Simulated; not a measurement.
This session for a rigid scan of one bond length of C2H3FTe, SMILES FC1C[Te]1 with the Python package of the program (0.2.0) holds a mistake.

Contents of `c2h3fte.xyz`:
```text
7

F    -1.13470   -0.93090    1.02290
C    -0.36330   -0.64100   -0.07270
C     0.47490    0.53940    0.10950
Te   -0.98030    1.00520   -1.32140
H     0.12290   -1.51570   -0.58370
H     1.52180    0.43860   -0.31440
H     0.41990    1.03640    1.11420
```

Interactive session:
```pycon
>>> import warnings
>>> import dft as az
>>> import numpy as np
>>> SETTINGS = {
...     "basis": "def2-SVP",
...     "xc": "HF",
...     "net_charge": -1,
... }
>>> warnings.simplefilter("ignore", az.DeckWarning)
>>> geometry = az.Crystal.molecule_from_extxyz("c2h3fte.xyz")
>>> symbols = [site.symbol for site in geometry.cartesian_sites]
>>> start = np.array([site.position_ang for site in geometry.cartesian_sites])
>>> axis = (start[5] - start[2]) / np.linalg.norm(start[5] - start[2])
>>> moving = [5]
>>> lengths, energies = [0.96, 1.04, 1.13, 1.25, 1.42, 1.7, 2.04, 2.49], []
>>> for length in lengths:
...     xyz = start.copy()
...     xyz[moving] += (length - np.linalg.norm(start[5] - start[2])) * axis
...     point = az.Crystal.molecule()
...     for symbol, place in zip(symbols, xyz):
...         point = point.atom(symbol, place.tolist())
...     base = (
...         point.calculation()
...         .basis(gaussian=SETTINGS["basis"])
...         .functional(SETTINGS["xc"])
...         .charge(SETTINGS["net_charge"])
...         .spin("collinear")
...     )
...     report = base.run(threads=1).report
...     energies.append(report["free_energy_ev"])
...     print(f"r = {length:6.3f} A  E = {energies[-1]:.5f} eV  <S^2> = {abs(report['mean_field']['state']['spin_squared']):.3f}")
...
r =  0.960 A  E = -12072.26397 eV  <S^2> = 0.791
r =  1.040 A  E = -12072.60501 eV  <S^2> = 0.791
r =  1.130 A  E = -12072.62727 eV  <S^2> = 0.792
r =  1.250 A  E = -12072.31867 eV  <S^2> = 0.793
r =  1.420 A  E = -12071.59960 eV  <S^2> = 0.795
r =  1.700 A  E = -12070.60853 eV  <S^2> = 0.874
r =  2.040 A  E = -12070.45308 eV  <S^2> = 0.801
r =  2.490 A  E = -12070.35279 eV  <S^2> = 0.768
>>> print("energy above the lowest point (eV):", [round(e - min(energies), 3) for e in energies])
energy above the lowest point (eV): [0.363, 0.022, 0.0, 0.309, 1.028, 2.019, 2.174, 2.274]
```

No error stopped it. What is wrong with the input all the same?

The fault: the net charge is wrong for this system. Mended:

```diff
--- before
+++ after
@@
     "xc": "HF",
-    "net_charge": -1,
 }
@@
         .functional(SETTINGS["xc"])
-        .charge(SETTINGS["net_charge"])
         .spin("collinear")
```

Interactive session:
```pycon
[earlier lines as before]
>>> SETTINGS = {
...     "basis": "def2-SVP",
...     "xc": "HF",
... }
>>> warnings.simplefilter("ignore", az.DeckWarning)
>>> geometry = az.Crystal.molecule_from_extxyz("c2h3fte.xyz")
>>> symbols = [site.symbol for site in geometry.cartesian_sites]
>>> start = np.array([site.position_ang for site in geometry.cartesian_sites])
>>> axis = (start[5] - start[2]) / np.linalg.norm(start[5] - start[2])
>>> moving = [5]
>>> lengths, energies = [0.96, 1.04, 1.13, 1.25, 1.42, 1.7, 2.04, 2.49], []
>>> for length in lengths:
...     xyz = start.copy()
...     xyz[moving] += (length - np.linalg.norm(start[5] - start[2])) * axis
...     point = az.Crystal.molecule()
...     for symbol, place in zip(symbols, xyz):
...         point = point.atom(symbol, place.tolist())
...     base = (
...         point.calculation()
...         .basis(gaussian=SETTINGS["basis"])
...         .functional(SETTINGS["xc"])
...         .spin("collinear")
...     )
...     report = base.run(threads=1).report
...     energies.append(report["free_energy_ev"])
...     print(f"r = {length:6.3f} A  E = {energies[-1]:.5f} eV  <S^2> = {abs(report['mean_field']['state']['spin_squared']):.3f}")
...
r =  0.960 A  E = -12073.61129 eV  <S^2> = 0.000
r =  1.040 A  E = -12073.94135 eV  <S^2> = 0.000
r =  1.130 A  E = -12073.94299 eV  <S^2> = 0.000
r =  1.250 A  E = -12073.59145 eV  <S^2> = 0.000
r =  1.420 A  E = -12072.77322 eV  <S^2> = 0.000
r =  1.700 A  E = -12071.30407 eV  <S^2> = 0.233
r =  2.040 A  E = -12070.53510 eV  <S^2> = 0.796
r =  2.490 A  E = -12070.31061 eV  <S^2> = 1.009
>>> print("energy above the lowest point (eV):", [round(e - min(energies), 3) for e in energies])
energy above the lowest point (eV): [0.332, 0.002, 0.0, 0.352, 1.17, 2.639, 3.408, 3.632]
```

What to keep in mind:
- Total energies depend on the basis set; only differences at equal settings carry meaning.
- The rest of the molecule is held rigid at a force-field or estimated start geometry, and the basis set is modest; single-reference methods fail as a bond breaks.
- def2 sets replace the cores of elements past krypton by effective core potentials.
- The expectation value of S² is noticeably off S(S+1) in at least one run, so that state is spin-contaminated.
- Hartree-Fock leaves correlation out, so bond, atomisation and ionisation energies come out well too low.
- The whole script took 25 s on 1 thread of Arm Neoverse V2, with other jobs on the host, peak memory 0.28 GiB.

(Lines on the test bed's own set-up are left out of the output.)
